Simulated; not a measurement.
# ZnGeAs2: a trial structure relaxed, part 2 of 3

Aim: relax ZnGeAs2 from this start, layered alpha-NaFeO2 type (R-3m, No. 166), and see where it ends.

DFT PBE, scalar-relativistic, plane waves, PAW.

### 3 A loose first relaxation


Changes to input.yaml since step 2:

```diff
@@ -23 +23,6 @@
   eigenvalues: true
+relax:
+  adjacent_minimum: "off"
+  f_tol: 0.04
+  max_steps: 70
+  cell: { stress_tol: 0.4 }
```

The run is started by

```bash
> dft run input.yaml --threads 1 --pin off --max-ram 2560MiB --backend cpu --events-out ev --progress --plain --runs-dir out
```

What it wrote:

```text
Warning: RAYON_NUM_THREADS=1 ignored (pool sized by the plan → 1); use --threads N
basis.fft_grid_basis auto: the FFT boxes are laid along the combinations [[1, 0, -1], [0, 1, -1], [0, 0, 1]] of the cell's own vectors, 3.942, 3.942 and 7.299 Å long. The dense box has 27×27×50 points. Along the cell's own vectors, as sized, it would have 50×50×50, 3.43 times as many. Of the 12 symmetry operations that the crystal satisfies within crystal.symmetry.tolerance (time reversal apart; of a slab, those that keep its plane) the dense box along the cell's own vectors carries 12, and the one as laid loses 8 of those. basis.fft_grid_basis: typed keeps the cell's own vectors: state it where this run's energies or levels are differenced outside the engine with another run's, or held beside a run that keeps those vectors.
Engine: dft, aarch64-unknown-linux-gnu
Pseudopotentials: kind: paw
Pseudopotential: Zn, paw, valence charge 12, recommended cutoff 420 eV (normal), Zn.paw
Pseudopotential: Ge, paw, valence charge 14, recommended cutoff 420 eV (normal), Ge.paw
Pseudopotential: As, paw, valence charge 15, recommended cutoff 420 eV (normal), As.paw
Functional definition: PBE
  parameter kappa = 0.804
  parameter beta = 0.06672455060314922
  exchange = pbe_x(kappa = kappa, mu = beta*pi^2/3)
  correlation = pbe_c(beta = beta)
Crystal: 4 atoms, lattice volume = 93.317 Å³
Basis set: ecut = 420 eV, 1823 PW (Γ), FFT grids on a1−a3, a2−a3, a3, exchange–correlation on 54×54×100 points (8 copies of the dense FFT grid, shifted against one another)
Bands: 34, of which v1, the nominal top of the filled ones, is band 28 counted from 1 (27 counted from 0)
Symmetry: 12 space group operations
Space group: R-3m (ITA 166), of the structure as read, at distance tolerance 4.5e-5 Å
k-points: 32 of 216
Non-local potential: Zn, projectors of the file, l = 0: 2, l = 1: 2, l = 2: 3, l = 3: 1
Non-local potential: Ge, projectors of the file, l = 0: 2, l = 1: 2, l = 2: 3, l = 3: 1
Non-local potential: As, projectors of the file, l = 0: 2, l = 1: 2, l = 2: 3, l = 3: 1
PAW form: soft (Blöchl's): semilocal exchange-correlation on the pseudo side does not see the compensation charge
PAW one-centre angular grid: Zn, 590 points (default); XC on 64 Gauss nodes
PAW one-centre angular grid: Ge, 590 points (default); XC on 64 Gauss nodes
PAW one-centre angular grid: As, 590 points (default); XC on 64 Gauss nodes
Initial density: superposition of atomic densities (neutral atoms: chi_scale 0, normalization atom), corrected by the library's trained network
Initial wavefunctions: pseudopotential atomic-orbital guess
Functional: x = pbe(κ = 0.804, μ = 0.2195149727645171), c = pbe(β = 0.06672455060314922)
SCF iter   1: F=—  HF=-17324.344786 eV  |F-HF|=—  |Δ(HF+E_count)|=         —  Δρ=2.45e-3  dr2=6.49e-3  ethr=1.77e-3  ⟨swp⟩=5.6  Hψ=4353  notcnv=0
preconditioner: auto → LDOS  [metal: Δε(μ)=0.007 eV  Ē_g=9.040 eV  σ=0.100 eV  W_gap=0.04  n_scr=28 (ndim 8)  ℏωp=19.6 eV  f_vac=0.031  D(μ)=4.21/eV (n_scr^D=36)  β→1.0]
SCF iter   2: F=—  HF=-17324.344093 eV  |F-HF|=—  |Δ(HF+E_count)|=   6.92e-4  Δρ=1.05e-3  dr2=2.95e-3  ethr=1.16e-5  ⟨swp⟩=2.0  Hψ=2222  notcnv=0
SCF iter   3: F=—  HF=-17324.343543 eV  |F-HF|=—  |Δ(HF+E_count)|=   5.51e-4  Δρ=3.33e-4  dr2=1.48e-4  ethr=5.27e-6  ⟨swp⟩=3.0  Hψ=1987  notcnv=0
SCF iter   4: F=—  HF=-17324.343550 eV  |F-HF|=—  |Δ(HF+E_count)|=   7.02e-6  Δρ=1.05e-4  dr2=2.65e-5  ethr=2.64e-7  ⟨swp⟩=2.0  Hψ=1957  notcnv=0
SCF iter   5: F=—  HF=-17324.343558 eV  |F-HF|=—  |Δ(HF+E_count)|=   8.81e-6  Δρ=4.76e-5  dr2=1.60e-6  ethr=4.74e-8  ⟨swp⟩=2.0  Hψ=1959  notcnv=0
SCF iter   6: F=—  HF=-17324.343558 eV  |F-HF|=—  |Δ(HF+E_count)|=   8.06e-7  Δρ=2.04e-5  dr2=2.60e-7  ethr=2.85e-9  ⟨swp⟩=2.0  Hψ=1957  notcnv=0
SCF iter   7: F=-17324.343558 eV  HF=-17324.343558 eV  |F-HF|=2.26e-9  |Δ(HF+E_count)|=   1.29e-7  Δρ=5.36e-6  dr2=1.95e-8  ethr=1.79e-10  ⟨swp⟩=7.4  Hψ=4826  notcnv=0
SCF 1 converged in 7 iterations: F = -17324.343558 eV  dr2 = 1.95e-8
relax step   1: F+E_penalty+E_count = -17324.34355768 eV  Δ(F+E_penalty+E_count) = +0.000e0 eV  max|allowed force component| = 1.952e0 eV/Å  Δτ_max = 0.0000 Å  P = +0.582 GPa  Ω = 93.317 Å³  (7 SCF iters, dr2 threshold 1.00e-7 eV, accepted)
Crystal: 4 atoms, lattice volume = 91.963 Å³
Basis set: ecut = 420 eV, 1799 PW (Γ), FFT grids on a1−a3, a2−a3, a3, exchange–correlation on 54×54×100 points (8 copies of the dense FFT grid, shifted against one another)
Initial density: handed on by an earlier stage of this run
Initial wavefunctions: those handed on with the density
iter 1 solved again at ethr=4.54e-5 eV; its pass at ethr=3.10e-3 eV (dr2=2.54e-2 eV) is discarded
SCF iter   1: F=—  HF=-17325.069417 eV  |F-HF|=—  |Δ(HF+E_count)|=         —  Δρ=6.23e-3  dr2=2.65e-2  ethr=4.54e-5  ⟨swp⟩=1.1  Hψ=4906  notcnv=0
preconditioner: auto → LDOS  [metal: Δε(μ)=0.013 eV  Ē_g=9.003 eV  σ=0.100 eV  W_gap=0.07  n_scr=28 (ndim 8)  ℏωp=19.7 eV  f_vac=0.013  D(μ)=3.27/eV (n_scr^D=28)  β→1.0]
SCF iter   2: F=—  HF=-17325.068781 eV  |F-HF|=—  |Δ(HF+E_count)|=   6.36e-4  Δρ=3.15e-3  dr2=1.02e-2  ethr=4.54e-5  ⟨swp⟩=2.0  Hψ=2176  notcnv=0
SCF iter   3: F=—  HF=-17325.066394 eV  |F-HF|=—  |Δ(HF+E_count)|=   2.39e-3  Δρ=1.55e-3  dr2=1.52e-3  ethr=1.82e-5  ⟨swp⟩=3.0  Hψ=2337  notcnv=0
SCF iter   4: F=—  HF=-17325.065714 eV  |F-HF|=—  |Δ(HF+E_count)|=   6.80e-4  Δρ=6.03e-4  dr2=2.38e-4  ethr=2.72e-6  ⟨swp⟩=2.0  Hψ=1356  notcnv=0
SCF iter   5: F=—  HF=-17325.065680 eV  |F-HF|=—  |Δ(HF+E_count)|=   3.37e-5  Δρ=1.72e-4  dr2=1.93e-5  ethr=4.26e-7  ⟨swp⟩=2.0  Hψ=1400  notcnv=0
SCF iter   6: F=—  HF=-17325.065686 eV  |F-HF|=—  |Δ(HF+E_count)|=   5.77e-6  Δρ=4.24e-5  dr2=1.54e-6  ethr=3.44e-8  ⟨swp⟩=3.0  Hψ=1966  notcnv=0
SCF iter   7: F=-17325.065686 eV  HF=-17325.065686 eV  |F-HF|=3.44e-9  |Δ(HF+E_count)|=   1.79e-7  Δρ=1.10e-5  dr2=1.26e-7  ethr=7.14e-10  ⟨swp⟩=7.4  Hψ=4897  notcnv=0
SCF 2 converged in 7 iterations: F = -17325.065686 eV  dr2 = 1.26e-7
relax step   2: F+E_penalty+E_count = -17325.06568569 eV  Δ(F+E_penalty+E_count) = -7.221e-1 eV  max|allowed force component| = 1.487e0 eV/Å  Δτ_max = 0.1949 Å  P = -4.171 GPa  Ω = 91.963 Å³  energy of the carried Pulay correction = +2.672e-4 eV  (7 SCF iters, dr2 threshold 4.00e-7 eV, accepted)
Crystal: 4 atoms, lattice volume = 87.129 Å³
Basis set: ecut = 420 eV, 1703 PW (Γ), FFT grids on a1−a3, a2−a3, a3, exchange–correlation on 54×54×100 points (8 copies of the dense FFT grid, shifted against one another)
iter 1 solved again at ethr=7.83e-5 eV; its pass at ethr=3.10e-3 eV (dr2=4.38e-2 eV) is discarded
SCF iter   1: F=—  HF=-17325.662408 eV  |F-HF|=—  |Δ(HF+E_count)|=         —  Δρ=7.02e-3  dr2=4.43e-2  ethr=7.83e-5  ⟨swp⟩=1.0  Hψ=5273  notcnv=0
preconditioner: auto → Kerker (q_TF=auto, 2.535 Å⁻¹)  [metal: Δε(μ)=0.065 eV  Ē_g=9.223 eV  σ=0.100 eV  W_gap=0.35  n_scr=28 (ndim 8)  ℏωp=20.3 eV  f_vac=0.001  D(μ)=1.63/eV (n_scr^D=4)]
SCF iter   2: F=—  HF=-17325.656212 eV  |F-HF|=—  |Δ(HF+E_count)|=   6.20e-3  Δρ=4.00e-3  dr2=1.51e-2  ethr=7.83e-5  ⟨swp⟩=2.1  Hψ=1304  notcnv=0
SCF iter   3: F=—  HF=-17325.655626 eV  |F-HF|=—  |Δ(HF+E_count)|=   5.86e-4  Δρ=2.38e-3  dr2=4.06e-3  ethr=2.69e-5  ⟨swp⟩=2.6  Hψ=1952  notcnv=0
SCF iter   4: F=—  HF=-17325.653564 eV  |F-HF|=—  |Δ(HF+E_count)|=   2.06e-3  Δρ=5.23e-4  dr2=2.96e-4  ethr=7.25e-6  ⟨swp⟩=2.0  Hψ=1383  notcnv=0
SCF iter   5: F=—  HF=-17325.653608 eV  |F-HF|=—  |Δ(HF+E_count)|=   4.39e-5  Δρ=1.33e-4  dr2=4.93e-5  ethr=5.29e-7  ⟨swp⟩=2.9  Hψ=2298  notcnv=0
SCF iter   6: F=—  HF=-17325.653599 eV  |F-HF|=—  |Δ(HF+E_count)|=   8.21e-6  Δρ=7.94e-5  dr2=1.91e-5  ethr=8.81e-8  ⟨swp⟩=2.0  Hψ=1939  notcnv=0
SCF iter   7: F=—  HF=-17325.653600 eV  |F-HF|=—  |Δ(HF+E_count)|=   4.51e-7  Δρ=5.33e-5  dr2=4.20e-6  ethr=3.40e-8  ⟨swp⟩=3.0  Hψ=1962  notcnv=0
SCF iter   8: F=-17325.653600 eV  HF=-17325.653600 eV  |F-HF|=1.58e-7  |Δ(HF+E_count)|=   7.98e-9  Δρ=1.08e-5  dr2=1.71e-7  ethr=7.14e-10  ⟨swp⟩=5.7  Hψ=5110  notcnv=0
SCF 3 converged in 8 iterations: F = -17325.653600 eV  dr2 = 1.71e-7
relax step   3: F+E_penalty+E_count = -17325.65359973 eV  Δ(F+E_penalty+E_count) = -5.879e-1 eV  max|allowed force component| = 6.751e-1 eV/Å  Δτ_max = 0.1950 Å  P = -5.383 GPa  Ω = 87.129 Å³  energy of the carried Pulay correction = +1.253e-3 eV  (8 SCF iters, dr2 threshold 4.00e-7 eV, accepted)
Crystal: 4 atoms, lattice volume = 78.843 Å³
Basis set: ecut = 420 eV, 1541 PW (Γ), FFT grids on a1−a3, a2−a3, a3, exchange–correlation on 54×54×100 points (8 copies of the dense FFT grid, shifted against one another)
iter 1 solved again at ethr=7.27e-5 eV; its pass at ethr=3.10e-3 eV (dr2=4.07e-2 eV) is discarded
SCF iter   1: F=—  HF=-17325.994483 eV  |F-HF|=—  |Δ(HF+E_count)|=         —  Δρ=8.79e-3  dr2=4.09e-2  ethr=7.27e-5  ⟨swp⟩=1.0  Hψ=5260  notcnv=0
preconditioner: auto → Resta (q_TF=auto, 2.577 Å⁻¹)  ε∞=3.9  [insulator: Δε(μ)=0.144 eV  Ē_g=14.849 eV  σ=0.100 eV  W_gap=0.54  n_scr=28 (ndim 8)  ℏωp=25.1 eV  f_vac=0.000  D(μ)=0.89/eV (n_scr^D=2)  ε∞_Penn≈3.9]
SCF iter   2: F=—  HF=-17325.987309 eV  |F-HF|=—  |Δ(HF+E_count)|=   7.17e-3  Δρ=4.25e-3  dr2=1.16e-2  ethr=7.27e-5  ⟨swp⟩=2.0  Hψ=1550  notcnv=0
SCF iter   3: F=—  HF=-17325.986217 eV  |F-HF|=—  |Δ(HF+E_count)|=   1.09e-3  Δρ=2.13e-3  dr2=2.23e-3  ethr=2.07e-5  ⟨swp⟩=2.0  Hψ=1615  notcnv=0
SCF iter   4: F=—  HF=-17325.985246 eV  |F-HF|=—  |Δ(HF+E_count)|=   9.71e-4  Δρ=4.28e-4  dr2=9.41e-5  ethr=3.98e-6  ⟨swp⟩=2.0  Hψ=1429  notcnv=0
SCF iter   5: F=—  HF=-17325.985275 eV  |F-HF|=—  |Δ(HF+E_count)|=   2.84e-5  Δρ=8.10e-5  dr2=5.90e-6  ethr=1.68e-7  ⟨swp⟩=2.0  Hψ=1668  notcnv=0
SCF iter   6: F=—  HF=-17325.985276 eV  |F-HF|=—  |Δ(HF+E_count)|=   9.18e-7  Δρ=1.97e-5  dr2=3.01e-7  ethr=7.14e-10  ⟨swp⟩=5.4  Hψ=5524  notcnv=0
SCF iter   7: F=-17325.985276 eV  HF=-17325.985276 eV  |F-HF|=8.13e-9  |Δ(HF+E_count)|=   2.04e-7  Δρ=8.96e-6  dr2=6.91e-8  ethr=5.37e-10  ⟨swp⟩=5.0  Hψ=4456  notcnv=0
SCF 4 converged in 7 iterations: F = -17325.985276 eV  dr2 = 6.91e-8
relax step   4: F+E_penalty+E_count = -17325.98527555 eV  Δ(F+E_penalty+E_count) = -3.317e-1 eV  max|allowed force component| = 3.116e-2 eV/Å  Δτ_max = 0.1950 Å  P = -1.718 GPa  Ω = 78.843 Å³  energy of the carried Pulay correction = +3.072e-3 eV  (7 SCF iters, dr2 threshold 4.00e-7 eV, accepted)
Crystal: 4 atoms, lattice volume = 77.040 Å³
Basis set: ecut = 420 eV, 1509 PW (Γ), FFT grids on a1−a3, a2−a3, a3, exchange–correlation on 54×54×100 points (8 copies of the dense FFT grid, shifted against one another)
iter 1 solved again at ethr=1.55e-6 eV; its pass at ethr=3.10e-3 eV (dr2=8.69e-4 eV) is discarded
SCF iter   1: F=—  HF=-17325.993139 eV  |F-HF|=—  |Δ(HF+E_count)|=         —  Δρ=1.42e-3  dr2=8.90e-4  ethr=1.55e-6  ⟨swp⟩=2.0  Hψ=5331  notcnv=0
preconditioner: auto → Resta (q_TF=auto, 2.587 Å⁻¹)  ε∞=3.9  [insulator: Δε(μ)=0.163 eV  Ē_g=14.983 eV  σ=0.100 eV  W_gap=0.57  n_scr=28 (ndim 8)  ℏωp=25.4 eV  f_vac=0.000  D(μ)=0.90/eV (n_scr^D=2)  ε∞_Penn≈3.9]
SCF iter   2: F=—  HF=-17325.993036 eV  |F-HF|=—  |Δ(HF+E_count)|=   1.03e-4  Δρ=5.90e-4  dr2=2.02e-4  ethr=1.55e-6  ⟨swp⟩=2.0  Hψ=1262  notcnv=0
SCF iter   3: F=—  HF=-17325.993029 eV  |F-HF|=—  |Δ(HF+E_count)|=   7.81e-6  Δρ=3.66e-4  dr2=6.39e-5  ethr=3.60e-7  ⟨swp⟩=2.0  Hψ=1383  notcnv=0
SCF iter   4: F=—  HF=-17325.993017 eV  |F-HF|=—  |Δ(HF+E_count)|=   1.19e-5  Δρ=6.68e-5  dr2=2.79e-6  ethr=1.14e-7  ⟨swp⟩=2.0  Hψ=1382  notcnv=0
iter 5 did not close the SCF: its close was put off for the readings that it lacked (scf_convergence_deferred on its scf_iter line)
SCF iter   5: F=-17325.993019 eV  HF=-17325.993019 eV  |F-HF|=4.02e-8  |Δ(HF+E_count)|=   2.04e-6  Δρ=1.34e-5  dr2=1.66e-7  ethr=4.99e-9  ⟨swp⟩=2.0  Hψ=1492  notcnv=0
SCF iter   6: F=-17325.993019 eV  HF=-17325.993019 eV  |F-HF|=1.09e-8  |Δ(HF+E_count)|=   4.43e-8  Δρ=4.74e-6  dr2=1.99e-8  ethr=2.96e-10  ⟨swp⟩=2.0  Hψ=4053  notcnv=0
SCF 5 converged in 6 iterations: F = -17325.993019 eV  dr2 = 1.99e-8
relax step   5: F+E_penalty+E_count = -17325.99301886 eV  Δ(F+E_penalty+E_count) = -7.743e-3 eV  max|allowed force component| = 1.287e-1 eV/Å  Δτ_max = 0.0219 Å  P = -0.140 GPa  Ω = 77.040 Å³  energy of the carried Pulay correction = +3.492e-3 eV  (6 SCF iters, dr2 threshold 4.00e-7 eV, accepted)
Crystal: 4 atoms, lattice volume = 76.967 Å³
iter 1 solved again at ethr=1.41e-6 eV; its pass at ethr=3.10e-3 eV (dr2=7.89e-4 eV) is discarded
SCF iter   1: F=—  HF=-17325.995990 eV  |F-HF|=—  |Δ(HF+E_count)|=         —  Δρ=1.25e-3  dr2=7.71e-4  ethr=1.41e-6  ⟨swp⟩=2.3  Hψ=4741  notcnv=0
preconditioner: auto → Resta (q_TF=auto, 2.587 Å⁻¹)  ε∞=3.9  [insulator: Δε(μ)=0.134 eV  Ē_g=15.004 eV  σ=0.100 eV  W_gap=0.56  n_scr=28 (ndim 8)  ℏωp=25.4 eV  f_vac=0.000  D(μ)=0.99/eV (n_scr^D=2)  ε∞_Penn≈3.9]
SCF iter   2: F=—  HF=-17325.995880 eV  |F-HF|=—  |Δ(HF+E_count)|=   1.10e-4  Δρ=6.04e-4  dr2=2.08e-4  ethr=1.38e-6  ⟨swp⟩=2.0  Hψ=1251  notcnv=0
SCF iter   3: F=—  HF=-17325.995864 eV  |F-HF|=—  |Δ(HF+E_count)|=   1.61e-5  Δρ=2.94e-4  dr2=4.01e-5  ethr=3.72e-7  ⟨swp⟩=2.0  Hψ=1425  notcnv=0
SCF iter   4: F=—  HF=-17325.995847 eV  |F-HF|=—  |Δ(HF+E_count)|=   1.68e-5  Δρ=5.72e-5  dr2=1.55e-6  ethr=7.16e-8  ⟨swp⟩=2.0  Hψ=1408  notcnv=0
iter 5 did not close the SCF: its close was put off for the readings that it lacked (scf_convergence_deferred on its scf_iter line)
SCF iter   5: F=-17325.995848 eV  HF=-17325.995848 eV  |F-HF|=1.23e-8  |Δ(HF+E_count)|=   7.92e-7  Δρ=1.25e-5  dr2=1.21e-7  ethr=2.77e-9  ⟨swp⟩=2.0  Hψ=1480  notcnv=0
SCF iter   6: F=-17325.995848 eV  HF=-17325.995848 eV  |F-HF|=8.25e-9  |Δ(HF+E_count)|=   4.50e-8  Δρ=2.79e-6  dr2=7.15e-9  ethr=2.17e-10  ⟨swp⟩=2.0  Hψ=3845  notcnv=0
SCF 6 converged in 6 iterations: F = -17325.995848 eV  dr2 = 7.15e-9
relax step   6: F+E_penalty+E_count = -17325.99584832 eV  Δ(F+E_penalty+E_count) = -2.829e-3 eV  max|allowed force component| = 2.556e-2 eV/Å  Δτ_max = 0.0257 Å  P = +0.006 GPa  Ω = 76.967 Å³  energy of the carried Pulay correction = +3.509e-3 eV  (6 SCF iters, dr2 threshold 4.00e-7 eV, accepted)
Basis set: ecut = 420 eV, 1509 PW (Γ), FFT grids on a1−a3, a2−a3, a3, exchange–correlation on 50×50×96 points (8 copies of the dense FFT grid, shifted against one another)
Initial wavefunctions: pseudopotential atomic-orbital guess (no wavefunctions were taken with the density)
iter 1 solved again at ethr=5.45e-8 eV; its pass at ethr=3.10e-3 eV (dr2=3.05e-5 eV) is discarded
SCF iter   1: F=—  HF=-17325.992501 eV  |F-HF|=—  |Δ(HF+E_count)|=         —  Δρ=1.79e-4  dr2=7.71e-6  ethr=5.45e-8  ⟨swp⟩=2.2  Hψ=6501  notcnv=0
preconditioner: auto → Resta (q_TF=auto, 2.587 Å⁻¹)  ε∞=3.9  [insulator: Δε(μ)=0.134 eV  Ē_g=14.998 eV  σ=0.100 eV  W_gap=0.56  n_scr=28 (ndim 8)  ℏωp=25.4 eV  f_vac=0.000  D(μ)=1.00/eV (n_scr^D=2)  ε∞_Penn≈3.9]
SCF iter   2: F=—  HF=-17325.992497 eV  |F-HF|=—  |Δ(HF+E_count)|=   3.72e-6  Δρ=2.41e-4  dr2=2.15e-5  ethr=1.38e-8  ⟨swp⟩=2.3  Hψ=1982  notcnv=0
SCF iter   3: F=—  HF=-17325.992510 eV  |F-HF|=—  |Δ(HF+E_count)|=   1.28e-5  Δρ=4.82e-5  dr2=7.66e-7  ethr=1.38e-8  ⟨swp⟩=2.0  Hψ=1403  notcnv=0
SCF iter   4: F=—  HF=-17325.992508 eV  |F-HF|=—  |Δ(HF+E_count)|=   1.66e-6  Δρ=1.07e-5  dr2=6.82e-8  ethr=1.37e-9  ⟨swp⟩=2.0  Hψ=1492  notcnv=0
SCF iter   5: F=—  HF=-17325.992508 eV  |F-HF|=—  |Δ(HF+E_count)|=   1.65e-8  Δρ=5.40e-6  dr2=6.95e-9  ethr=1.22e-10  ⟨swp⟩=2.0  Hψ=1972  notcnv=0
SCF iter   6: F=-17325.992508 eV  HF=-17325.992508 eV  |F-HF|=6.40e-10  |Δ(HF+E_count)|=   2.90e-8  Δρ=9.34e-7  dr2=4.03e-10  ethr=4.57e-12  ⟨swp⟩=4.9  Hψ=4010  notcnv=0
SCF 7 converged in 6 iterations: F = -17325.992508 eV  dr2 = 4.03e-10
relax step   7: F+E_penalty+E_count = -17325.99250825 eV  Δ(F+E_penalty+E_count) = +3.340e-3 eV  max|allowed force component| = 2.524e-2 eV/Å  Δτ_max = 0.0000 Å  P = -0.000 GPa  Ω = 76.967 Å³  stress off target by 2.54e-1 GPa  SCF on the basis re-selected at this cell (its energy is not comparable with the rows above)  (6 SCF iters)
basis re-selected at this cell: Δ(F+E_penalty+E_count) = +3.340e-3 eV, ΔP = -0.006 GPa vs the last step (what re-selecting the basis moved, of the pressure what is left beyond the Pulay correction that the steps carried, after the strain that the cell walked since its last selection, with what the two solves' SCF thresholds leave and, on support functions, any second-order correction that the steps lacked; it is no measure of the basis error at this ecutwfc). The dense FFT grid was sized anew with the basis: this SCF ran on 25×25×48 points, the steps before it on 27×27×50, so part of this shift can come from that change (see relax.cell in the input reference). This SCF's stress stands 2.54e-1 GPa from its target on what of the cell is left free (relax.cell.stress_tol is 4.00e-1 GPa) and its largest allowed force component is 2.52e-2 eV/Å (relax.f_tol is 4.00e-2 eV/Å): within both
SCF converged after 6 iterations
Free energy (F): -17325.992508 eV
Harris-Foulkes:  -17325.992508 eV  (|F-HF|=6.40e-10)
Internal energy: -17325.987525 eV  (E = F + TS)
E sigma→0 (E₀):  -17325.990016 eV
Entropy (-TS):   -0.004984 eV (-1.246 meV/atom)
Fermi energy:    10.402666 eV
--- Per-component energies (eV) ---
  E_band       = -530.263148
  E_kinetic    = 446.258251
  E_local      = -6994.594096  (includes V_loc(G=0)·N_el)
  E_nonlocal   = -312.288412
  E_hartree    = 3421.962544
  E_xc         = -370.910138
  E_vxc        = -274.637010  (∫ρ·V_xc dr)
  E_paw        = -7514.229246  (= ΣΔE_a)
  E_vpaw       = -238.927509  (= ΣTr[D̂ρ^β])
  E_aug_tail   = -0.000010  (compensation charges beyond the density's cutoff)
  E_ewald      = -6002.186418
  E_smearing   = -0.004984  (= −TS)
  E_closure    = -0.000000  (closes the sum)
  Σ components = -17325.992508   (vs F -17325.992508, Δ=0.00e0)
--- Forces (eV/Å), atoms counted from 1 ---
  atom   1  Zn     0.00000000     0.00000000     0.00000000
  atom   2  Ge     0.00000000     0.00000000     0.00000000
  atom   3  As     0.00000000    -0.00000000     0.02523599
  atom   4  As    -0.00000000     0.00000000    -0.02523599
  max |Σ_I F_I| component: 6.94e-18 eV/Å
--- Stress (GPa, compression-positive) ---
       -0.127204      -0.000000      -0.000000
       -0.000000      -0.127204      -0.000000
       -0.000000      -0.000000       0.254224
  P = ⅓ Tr σ = -0.0001 GPa (-0.001 kbar)
--- Band table (eV; the first three rows and the last of 32) ---
  k-point 0: bands = ["-25.1159", "-25.1159", "-25.1158", "-25.1158", "-25.0915", "-25.0915", "-25.0899", "-25.0899", "-25.0801", "-25.0791", "-14.2259", "-14.2259", "-14.2131", "-14.2109", "-14.2109", "-3.0863", "-0.8442", "2.0602", "3.2902", "3.2902", "3.4450", "3.4450", "3.4712", "9.5101", "9.8733", "10.5169", "10.5169", "11.1429", "11.1429", "13.5639", "13.5639", "13.6071", "15.5349", "17.3170"]
  k-point 1: bands = ["-25.1159", "-25.1157", "-25.1150", "-25.1149", "-25.0917", "-25.0915", "-25.0904", "-25.0901", "-25.0795", "-25.0787", "-14.2282", "-14.2241", "-14.2126", "-14.2108", "-14.2098", "-2.7226", "-0.6359", "2.3861", "3.3057", "3.3092", "3.4291", "3.4491", "3.5004", "7.5262", "8.6015", "9.5144", "9.7901", "10.6132", "11.9415", "12.6828", "14.5805", "14.6866", "16.0408", "16.6914"]
  k-point 2: bands = ["-25.1160", "-25.1158", "-25.1132", "-25.1131", "-25.0921", "-25.0915", "-25.0914", "-25.0906", "-25.0784", "-25.0779", "-14.2334", "-14.2220", "-14.2149", "-14.2065", "-14.2062", "-1.6940", "-0.1657", "2.6370", "3.3155", "3.3350", "3.4275", "3.4924", "3.6877", "5.6907", "6.0531", "8.9032", "9.1977", "9.8170", "10.4336", "11.5503", "14.8227", "15.4747", "15.8227", "17.1114"]
  k-point 31: bands = ["-25.1158", "-25.1158", "-25.1158", "-25.1158", "-25.0908", "-25.0908", "-25.0906", "-25.0906", "-25.0796", "-25.0795", "-14.2259", "-14.2259", "-14.2131", "-14.2109", "-14.2109", "-2.7205", "-1.7693", "3.2906", "3.2906", "3.2926", "3.4448", "3.4448", "4.1526", "5.9840", "10.5485", "10.5485", "10.9629", "10.9629", "12.4847", "13.3384", "14.2191", "14.2191", "16.2544", "16.7028"]
--- Relaxed structure (6 steps of the walk, 6 accepted, 1 SCFs on fresh bases) ---
  F+E_penalty+E_count = -17325.99250825 eV   max|allowed force component| = 2.524e-2 eV/Å   (the final SCF, on the basis selected at the relaxed cell)
  cell:  # Å, volume = 76.9672 Å³
    - [1.8429304540940652, 1.0640163937532465, 6.541801453251569]
    - [-1.8429304540940652, 1.0640163937532465, 6.541801453251569]
    - [8.757821467703478e-34, -2.128032787553657, 6.541801453243897]
  atoms:
    - { symbol: Zn, position: [5.836371999794267e-19, 5.8363719997942685e-19, 5.836371999770028e-19] }
    - { symbol: Ge, position: [0.5000000000000001, 0.5000000000000001, 0.5] }
    - { symbol: As, position: [0.2499315994949149, 0.2499315994949149, 0.24993159949491484] }
    - { symbol: As, position: [0.7500684005050853, 0.7500684005050853, 0.750068400505085] }
```

Run time: 49 s. Hardware: 1 thread of Arm Neoverse V1, shared host; peak memory 0.42 GiB.

Step by step:

| step | energy from step 1 (eV/cell) | largest force component (eV/Å) | pressure (GPa) | volume (Å³) |
| --- | --- | --- | --- | --- |
| 1 | 0.0000 | 1.9519 | 0.58 | 93.32 |
| 2 | -0.7221 | 1.4868 | -4.17 | 91.96 |
| 3 | -1.3100 | 0.6751 | -5.38 | 87.13 |
| 4 | -1.6417 | 0.0312 | -1.72 | 78.84 |
| 5 | -1.6495 | 0.1287 | -0.14 | 77.04 |
| 6 | -1.6523 | 0.0256 | 0.01 | 76.97 |
| 7 | -1.6489 | 0.0252 | 0.00 | 76.97 |

Step 1 is the start. Step 7 repeats the geometry before it on a plane-wave basis chosen anew for that cell, so its energy need not be comparable with the rows above.

Lengths and angles in the start's conventional setting:

|  | before | after | change |
| --- | --- | --- | --- |
| a (Å) | 3.942 | 3.686 | -6.5 % |
| b (Å) | 3.942 | 3.686 | -6.5 % |
| c (Å) | 20.806 | 19.625 | -5.7 % |
| volume (Å³/atom) | 23.33 | 19.24 | -17.5 % |
| shortest distance (Å) | 2.550 | 2.683 | +5.2 % |
| space group (0.01 Å) | R-3m | R-3m | same |

Forces and stress were held to the start's 12 operations: a distortion of lower symmetry was not tested.

(Part 2 of 3 ends here.)
